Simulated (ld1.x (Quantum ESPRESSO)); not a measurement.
# Cs: generating and testing a TM potential

Do these settings give a usable potential? It is generated, then checked for transferability, scattering, ghosts and hardness.

The numbers are computed with ld1.x (Quantum ESPRESSO) 7.5 (PBE, scalar-relativistic, spin-unpolarised reference atom).

## Step 1: Starting point

Typed settings, in words:

```json
{
 "element": "caesium (Cs, Z = 55)",
 "type": "norm-conserving Troullier–Martins (Kleinman–Bylander form)",
 "frozen core": "[Xe]",
 "valence charge": "1",
 "reference configuration": "5d0 6s1 6p0",
 "partial waves": "6s (bound): rc 3.30 bohr; 6p (bound, empty): rc 4.20 bohr; 5d (bound, empty): rc 4.20 bohr; 4f channel at 0.2 Ry: rc 3.40 bohr",
 "local potential": "all-electron potential smoothed inside 3.55 bohr (lloc = -1)",
 "core correction": "not asked for"
}
```

The outer shells as boxes (Hund's rule for the drawing; the calculation is spin-unpolarised):

```
[Xe] core
5d [  ][  ][  ][  ][  ]
6s [↑ ]
6p [  ][  ][  ]
```

The nodes and maxima of the atom's own shells, from an earlier all-electron run, set the scale for the radii.

All-electron outer shells of the reference configuration (PBE, scalar-relativistic, ld1.x):

| shell | level (eV) | outermost node (bohr) | outermost maximum (bohr) |
| --- | --- | --- | --- |
| 5s | -26.73 | 0.82 | 1.54 |
| 5p | -13.52 | 0.89 | 1.79 |
| 6s | -2.09 | 2.11 | 4.80 |
| 6p | -0.74 | 2.61 | 6.72 |
| 5d | -0.38 | 1.06 | 3.51 |

## Step 2: Generation

The input, Cs.in:

```
 &input
   title='Cs', zed=55., rel=1, dft='PBE', iswitch=3,
   config='[Xe] 4f-2 5d0 6s1 6p0',
   nld=4, rlderiv=4.55, eminld=-2.0, emaxld=5.0, deld=0.02
 /
 &inputp
   pseudotype=2, tm=.true., lloc=-1, rcloc=3.55,
   nlcc=.false.,
   file_pseudopw='Cs.UPF', file_wfcaegen='ae.wfc', file_wfcncgen='nc.wfc', file_beta='beta', file_chi='chi'
 /
4
6S  1  0   1.00   0.00  3.30  3.30  0.0
6P  2  1   0.00   0.00  4.20  4.20  0.0
5D  3  2   0.00   0.00  4.20  4.20  0.0
4F  4  3  -2.00   0.20  3.40  3.40  0.0
 &test
   configts(1)='5d0 6s1 6p0'
 /
```

Started as:

```
$ ld1.x < Cs.in > Cs.out
```

Output in Cs.out (without the banner and most projector matrices):

```text
     Program LD1 v.7.5
     --------------------------- All-electron run ----------------------------

     Cs
     scalar relativistic calculation

     atomic number is 55.00
     dft =PBE   lsd =0 sic =0 latt =0  beta=0.20 tr2=1.0E-14
     Exchange-correlation= PBE
                           (   1   4   3   4   0   0   0)
     mesh =1251 r(mesh) = 101.25750 a.u. xmin = -7.00 dx = 0.01250
     1 Ry =  13.60569312 eV, c = 137.03599908

     n l     nl                  e(Ry)          e(Ha)          e(eV)
     1 0     1S 1( 2.00)     -2631.2632     -1315.6316    -35800.1590
     2 0     2S 1( 2.00)      -412.7392      -206.3696     -5615.6028
     2 1     2P 1( 6.00)      -370.2338      -185.1169     -5037.2869
     3 0     3S 1( 2.00)       -85.8062       -42.9031     -1167.4532
     3 1     3P 1( 6.00)       -72.1296       -36.0648      -981.3729
     4 0     4S 1( 2.00)       -16.1912        -8.0956      -220.2926
     4 1     4P 1( 6.00)       -11.8194        -5.9097      -160.8113
     3 2     3D 1(10.00)       -52.0614       -26.0307      -708.3317
     5 0     5S 1( 2.00)        -1.9647        -0.9824       -26.7316
     5 1     5P 1( 6.00)        -0.9935        -0.4968       -13.5178
     4 2     4D 1(10.00)        -5.4572        -2.7286       -74.2490
     5 2     5D 1( 0.00)        -0.0282        -0.0141        -0.3837
     6 0     6S 1( 1.00)        -0.1533        -0.0767        -2.0862
     6 1     6P 1( 0.00)        -0.0543        -0.0271        -0.7384

     final scf error:  6.5E-15 reached in  27 iterations

     Etot =  -15573.867606 Ry,   -7786.933803 Ha, -211893.263387 eV

     Ekin =   16409.340735 Ry,    8204.670368 Ha,  223260.454391 eV
     Encl =  -37688.139950 Ry,  -18844.069975 Ha, -512773.266540 eV
     Eh   =    6088.920038 Ry,    3044.460019 Ha,   82843.977482 eV
     Exc  =    -383.988428 Ry,    -191.994214 Ha,   -5224.428720 eV

     normalization and overlap integrals

     s(1S/1S) =  1.000000  <r> =   0.0261  <r2> =    0.0009  r(max) =   0.0169
     s(2S/2S) =  1.000000  <r> =   0.1121  <r2> =    0.0148  r(max) =   0.0947
     s(2P/2P) =  1.000000  <r> =   0.0982  <r2> =    0.0118  r(max) =   0.0765
     s(3S/3S) =  1.000000  <r> =   0.2990  <r2> =    0.1022  r(max) =   0.2739
     s(3P/3P) =  1.000000  <r> =   0.2970  <r2> =    0.1023  r(max) =   0.2672
     s(4S/4S) =  1.000000  <r> =   0.6947  <r2> =    0.5447  r(max) =   0.6409
     s(4P/4P) =  1.000000  <r> =   0.7394  <r2> =    0.6221  r(max) =   0.6738
     s(3D/3D) =  1.000000  <r> =   0.2736  <r2> =    0.0884  r(max) =   0.2215
     s(5S/5S) =  1.000000  <r> =   1.7413  <r2> =    3.4190  r(max) =   1.5375
     s(5P/5P) =  1.000000  <r> =   2.0872  <r2> =    4.9775  r(max) =   1.7863
     s(4D/4D) =  1.000000  <r> =   0.8366  <r2> =    0.8151  r(max) =   0.7172
     s(5D/5D) =  1.000000  <r> =   6.2222  <r2> =   50.4685  r(max) =   3.5084
     s(6S/6S) =  1.000000  <r> =   5.6889  <r2> =   36.9488  r(max) =   4.7954
     s(6P/6P) =  1.000000  <r> =   8.0986  <r2> =   75.1784  r(max) =   6.7205

     ------------------------ End of All-electron run ------------------------

     --------------------- Generating NC pseudopotential ---------------------

      Generating local potential from pseudized AE potential:
      Matching radius rcloc =   3.5500

      Local pseudo, rcloc= 3.553 Estimated cut-off energy=     1.96 Ry

      Wfc   6S  rcut= 3.296  Using Troullier-Martins method

      Wfc   6P  rcut= 4.232  Using Troullier-Martins method

      Wfc   5D  rcut= 4.232  Using Troullier-Martins method

      Wfc   4F  rcut= 3.379  Using Troullier-Martins method

     ------------------- End of pseudopotential generation -------------------

     [... the all-electron block is printed once more ...]


     Computing logarithmic derivative in   4.53324
     Computing logarithmic derivative in   4.53324
     Computing the partial wave expansion
     R is outside the sphere for l=    0 j= 0.00
     R is outside the sphere for l=    1 j= 0.00
     R is outside the sphere for l=    2 j= 0.00
     R is outside the sphere for l=    3 j= 0.00

     ---------------------- Testing the pseudopotential ----------------------

     Cs
     scalar relativistic calculation

     atomic number is 55.00   valence charge is  1.00
     dft =PBE   lsd =0 sic =0 latt =0  beta=0.20 tr2=1.0E-14
     mesh =1251 r(mesh) = 101.25750 xmin = -7.00 dx = 0.01250

     n l     nl             e AE (Ry)        e PS (Ry)    De AE-PS (Ry)
     3 2     5D   1( 0.00)       -0.02820       -0.02820       -0.00000
     1 0     6S   1( 1.00)       -0.15333       -0.15333       -0.00000
     2 1     6P   1( 0.00)       -0.05427       -0.05427       -0.00000

     eps = 3.0E-16  iter =  4

     Etot =  -15573.867606 Ry,   -7786.933803 Ha, -211893.263387 eV
     Etotps =    -0.266992 Ry,      -0.133496 Ha,      -3.632615 eV

     Ekin =       0.094445 Ry,       0.047223 Ha,       1.284992 eV
     Encl =      -0.474644 Ry,      -0.237322 Ha,      -6.457857 eV
     Ehrt =       0.158581 Ry,       0.079290 Ha,       2.157599 eV
     Ecxc =      -0.154876 Ry,      -0.077438 Ha,      -2.107194 eV
     Epseu=       0.109502 Ry,       0.054751 Ha,       1.489844 eV

     ---------------------- End of pseudopotential test ----------------------
```

It took 1.6 s on 1 thread of Neoverse-V2, shared host. This counts the later configuration tests of the new file too.

All-electron and pseudo partial waves u(r) = r·R(r), from the program's wave files:

```csv
r (bohr),6p AE,6p PS
0.210,-0.0524,0.0033
0.420,0.0439,0.0125
0.630,0.0756,0.0263
0.840,0.0134,0.0423
1.050,-0.0627,0.0581
1.260,-0.1162,0.0716
1.470,-0.1408,0.0815
1.680,-0.1410,0.0879
1.890,-0.1232,0.0914
2.100,-0.0936,0.0934
2.310,-0.0572,0.0955
2.520,-0.0176,0.0991
2.730,0.0229,0.1054
2.940,0.0626,0.1157
3.150,0.1007,0.1306
3.360,0.1365,0.1504
3.570,0.1698,0.1746
3.780,0.2005,0.2015
3.990,0.2286,0.2286
4.200,0.2540,0.2540
4.410,0.2770,0.2770
4.620,0.2977,0.2977
4.830,0.3160,0.3160
5.040,0.3322,0.3322
5.250,0.3462,0.3462
5.460,0.3579,0.3579
```

## Step 3: Configuration tests

The input, Cs.test.in:

```
 &input
   title='Cs', zed=55., rel=1, dft='PBE', iswitch=2,
   config='[Xe] 4f-2 5d0 6s1 6p0'
 /
 &test
   file_pseudo='Cs.UPF', nconf=5,
   configts(1)='5d0 6s1 6p0',
   configts(2)='5d0 6s0.5 6p0',
   configts(3)='5d0 6s0 6p1',
   configts(4)='5d1 6s0 6p0',
   configts(5)='5d0.5 6s0.5 6p0'
 /
```

Started as:

```
$ ld1.x < Cs.test.in > Cs.test.out
```

Cs.test.out, the pseudopotential blocks, each with the warnings that came before it:

```text
     ---------------------- Testing the pseudopotential ----------------------

     Cs
     scalar relativistic calculation

     atomic number is 55.00   valence charge is  1.00
     dft =PBE   lsd =0 sic =0 latt =0  beta=0.20 tr2=1.0E-14
     mesh =1251 r(mesh) = 101.25750 xmin = -7.00 dx = 0.01250

     n l     nl             e AE (Ry)        e PS (Ry)    De AE-PS (Ry)
     3 2     5D   1( 0.00)       -0.02820       -0.02820       -0.00000
     1 0     6S   1( 1.00)       -0.15333       -0.15333       -0.00000
     2 1     6P   1( 0.00)       -0.05427       -0.05427       -0.00000

     eps = 6.1E-17  iter =  4

     Etot =  -15573.867606 Ry,   -7786.933803 Ha, -211893.263388 eV
     Etotps =    -0.266992 Ry,      -0.133496 Ha,      -3.632615 eV

     Ekin =       0.094445 Ry,       0.047223 Ha,       1.284992 eV
     Encl =      -0.474644 Ry,      -0.237322 Ha,      -6.457857 eV
     Ehrt =       0.158581 Ry,       0.079290 Ha,       2.157599 eV
     Ecxc =      -0.154876 Ry,      -0.077438 Ha,      -2.107193 eV
     Epseu=       0.109502 Ry,       0.054751 Ha,       1.489844 eV

     ---------------------- End of pseudopotential test ----------------------

     ---------------------- Testing the pseudopotential ----------------------

     Cs
     [...]
     n l     nl             e AE (Ry)        e PS (Ry)    De AE-PS (Ry)
     3 2     5D   1( 0.00)       -0.16437       -0.15495       -0.00942  !
     1 0     6S   1( 0.50)       -0.28179       -0.27437       -0.00742  !
     2 1     6P   1( 0.00)       -0.15685       -0.15523       -0.00161

     eps = 8.7E-15  iter = 25

     Etot =  -15573.759516 Ry,   -7786.879758 Ha, -211891.792741 eV
     Etotps =    -0.159953 Ry,      -0.079976 Ha,      -2.176269 eV
     dEtot_ae =       0.108090 Ry
     dEtot_ps =       0.107039 Ry,   Delta E=       0.001051 Ry

     [...]
     ---------------------- End of pseudopotential test ----------------------

     ---------------------- Testing the pseudopotential ----------------------

     Cs
     [...]
     n l     nl             e AE (Ry)        e PS (Ry)    De AE-PS (Ry)
     3 2     5D   1( 0.00)       -0.08136       -0.06458       -0.01678  !
     1 0     6S   1( 0.00)       -0.19841       -0.17727       -0.02114  !
     2 1     6P   1( 1.00)       -0.09521       -0.09252       -0.00270

     eps = 6.1E-15  iter = 37

     Etot =  -15573.766826 Ry,   -7786.883413 Ha, -211891.892202 eV
     Etotps =    -0.172629 Ry,      -0.086314 Ha,      -2.348732 eV
     dEtot_ae =       0.100780 Ry
     dEtot_ps =       0.094364 Ry,   Delta E=       0.006417 Ry

     [...]
     ---------------------- End of pseudopotential test ----------------------

     Warning: n=1, l=0 expected 0 nodes, found 1
     ---------------------- Testing the pseudopotential ----------------------

     Cs
     [...]
     n l     nl             e AE (Ry)        e PS (Ry)    De AE-PS (Ry)
     3 2     5D   1( 1.00)       -0.04236       -0.03688       -0.00548  !
     1 0     6S   1( 0.00)       -0.16297       -0.16297        0.00000
     2 1     6P   1( 0.00)       -0.06929       -0.04937       -0.01991  !

     eps = 9.0E-15  iter = 22

     Etot =  -15573.744747 Ry,   -7786.872374 Ha, -211891.591804 eV
     Etotps =    -0.160218 Ry,      -0.080109 Ha,      -2.179881 eV
     dEtot_ae =       0.122859 Ry
     dEtot_ps =       0.106774 Ry,   Delta E=       0.016085 Ry

     [...]
     ---------------------- End of pseudopotential test ----------------------

     ---------------------- Testing the pseudopotential ----------------------

     Cs
     [...]
     n l     nl             e AE (Ry)        e PS (Ry)    De AE-PS (Ry)
     3 2     5D   1( 0.50)       -0.03437       -0.03889        0.00452
     1 0     6S   1( 0.50)       -0.15736       -0.14606       -0.01130  !
     2 1     6P   1( 0.00)       -0.06101       -0.05349       -0.00752  !

     eps = 6.6E-15  iter = 24

     Etot =  -15573.805662 Ry,   -7786.902831 Ha, -211892.420588 eV
     Etotps =    -0.209943 Ry,      -0.104972 Ha,      -2.856420 eV
     dEtot_ae =       0.061945 Ry
     dEtot_ps =       0.057049 Ry,   Delta E=       0.004895 Ry

     [...]
     ---------------------- End of pseudopotential test ----------------------
```

Energies count from the reference configuration 5d0 6s1 6p0; the error is all-electron less pseudo. A star marks tests that logged a warning. The frozen-core shift comes from a second all-electron run, not shown, with the core orbitals held at their reference shape; it is that run's ΔE less the relaxed one.

| valence configuration | charge | ΔE all-electron (eV) | error AE − PS (meV) | frozen-core shift (meV) |
| --- | --- | --- | --- | --- |
| 5d0 6s0.5 6p0 | +0.5 | 1.471 | +14 | +3.3 |
| 5d0 6s0 6p1 | 0 | 1.371 | +87 | +8.8 |
| 5d1 6s0 6p0 * | 0 | 1.672 | +219 | +2.7 |
| 5d0.5 6s0.5 6p0 | 0 | 0.843 | +67 | +1.1 |

## Step 4: Does it scatter like the atom?

Taken from the files of the generation run. The phase is arctan(r·u′/u) with u = r·R, unwrapped, with energies in Ry. A pole is an energy at which the radial function vanishes at the test radius. The pseudo phase is shifted by a multiple of π to meet the all-electron one at the reference energy. Levels narrower than the energy grid can be missing from the poles. The last column is the largest difference on the grid between −1 and +1 Ry.

```tsv
channel	radius (bohr)	reference (Ry)	poles AE	poles PS	window around the reference with phases within 0.05 rad (Ry)	largest difference near zero (rad)
s	4.53	-0.15	-1.96, 0.71, 3.84	-0.28, 0.82, 3.28	-0.2 to 1.3	3.128
p	4.53	-0.05	-0.96, 1.30, 4.59	0.20, 1.94, 4.34	-0.7 to 0.0	2.881
d	4.53	-0.03	0.31, 2.45	0.31, 2.54	below 1.0	0.020
f	4.53	0.20	0.68, 1.84, 4.28	0.75, 2.50	below 0.4	0.297
```

Phases (rad) along the scan:

```csv
E (Ry),s AE,s PS,f AE,f PS
-2.00,1.346,1.398,1.426,1.426
-1.52,-1.769,1.365,1.409,1.409
-1.04,-1.830,1.303,1.383,1.383
-0.56,-1.992,1.125,1.340,1.340
-0.08,-3.432,-3.419,1.244,1.244
0.40,-4.589,-4.560,0.525,0.548
0.88,-4.757,-4.727,-2.029,-1.732
1.36,-4.881,-4.829,-4.469,-3.566
1.84,-5.214,-5.023,-4.713,-4.545
2.32,-7.301,-7.080,-4.856,-4.683
2.80,-7.698,-7.735,-5.470,-4.757
3.28,-7.795,-7.854,-7.602,-4.834
3.76,-7.847,-7.956,-7.780,-4.992
4.24,-7.888,-8.341,-7.849,-6.244
4.72,-7.935,-10.707,-7.904,-7.581
```

## Step 5: Cutoff and ghost test in a Bessel basis

This step uses the generator's waves and projectors in a separate script. Basis: spherical Bessel functions vanishing at 20 bohr, q² up to the cutoff; potential fixed at the reference.

All-electron valence levels (Ry): 6s -0.1533, 6p -0.0543, 5d -0.0282. The lowest levels of each channel (Ry) by cutoff; the last column sums, over occupied levels, occupation times the distance from the level at 400 Ry. A positive value at high cutoff is not a bound level.

```csv
cutoff (Ry),s #1,s #2,p #1,d #1,f #1,Σ f·Δε (mRy)
6,-0.2647,-0.1512,-0.0535,-0.0251,0.0751,2.2
8,-0.2955,-0.1528,-0.0536,-0.0276,0.0751,0.5
10,-0.2958,-0.1529,-0.0536,-0.0277,0.0751,0.4
12,-0.2962,-0.1531,-0.0536,-0.0277,0.0750,0.2
400,-0.2972,-0.1533,-0.0536,-0.0277,0.0750,0.0
```

The sum stays within 10 mRy from 6 Ry or less and within 1 mRy from 8 Ry. The sum leaves out empty levels, which can need more. Ghost test: ghost state, bound below the all-electron valence or empty levels of the same l: s at -4.0 eV.

## Step 6: Results

| quantity | value |
| --- | --- |
| cutoffs for 10 and 1 mRy, occupied levels | 6 Ry or less and 8 Ry |
| bound ghosts | s at -4.04 eV |
| largest test error (AE − PS) | +219 meV, for 5d1 6s0 6p0 (this test logged a warning) |
| largest phase difference near zero energy, channels read | 3.128 rad |

What this shows: It has a bound ghost (s), a state that the atom doesn't have, and that rules the file out. By total energies transferability is poor: the largest error is 219 meV on 1.7 eV, for 5d1 6s0 6p0. Freezing the core alone would shift it much less, so the error comes from the pseudisation. It counts as soft on the atom at that tolerance, with 6 Ry or less needed at the looser tolerance. Near zero energy the largest phase difference among the channels read is 3.13 rad, in the s channel. A step near π is an extra or missing state, not a misfit of shape. The pseudo curves have poles with no partner nearby in the atom's: s at -0.28 Ry, p at 0.20 Ry. At positive energy that is a spurious or a displaced resonance.
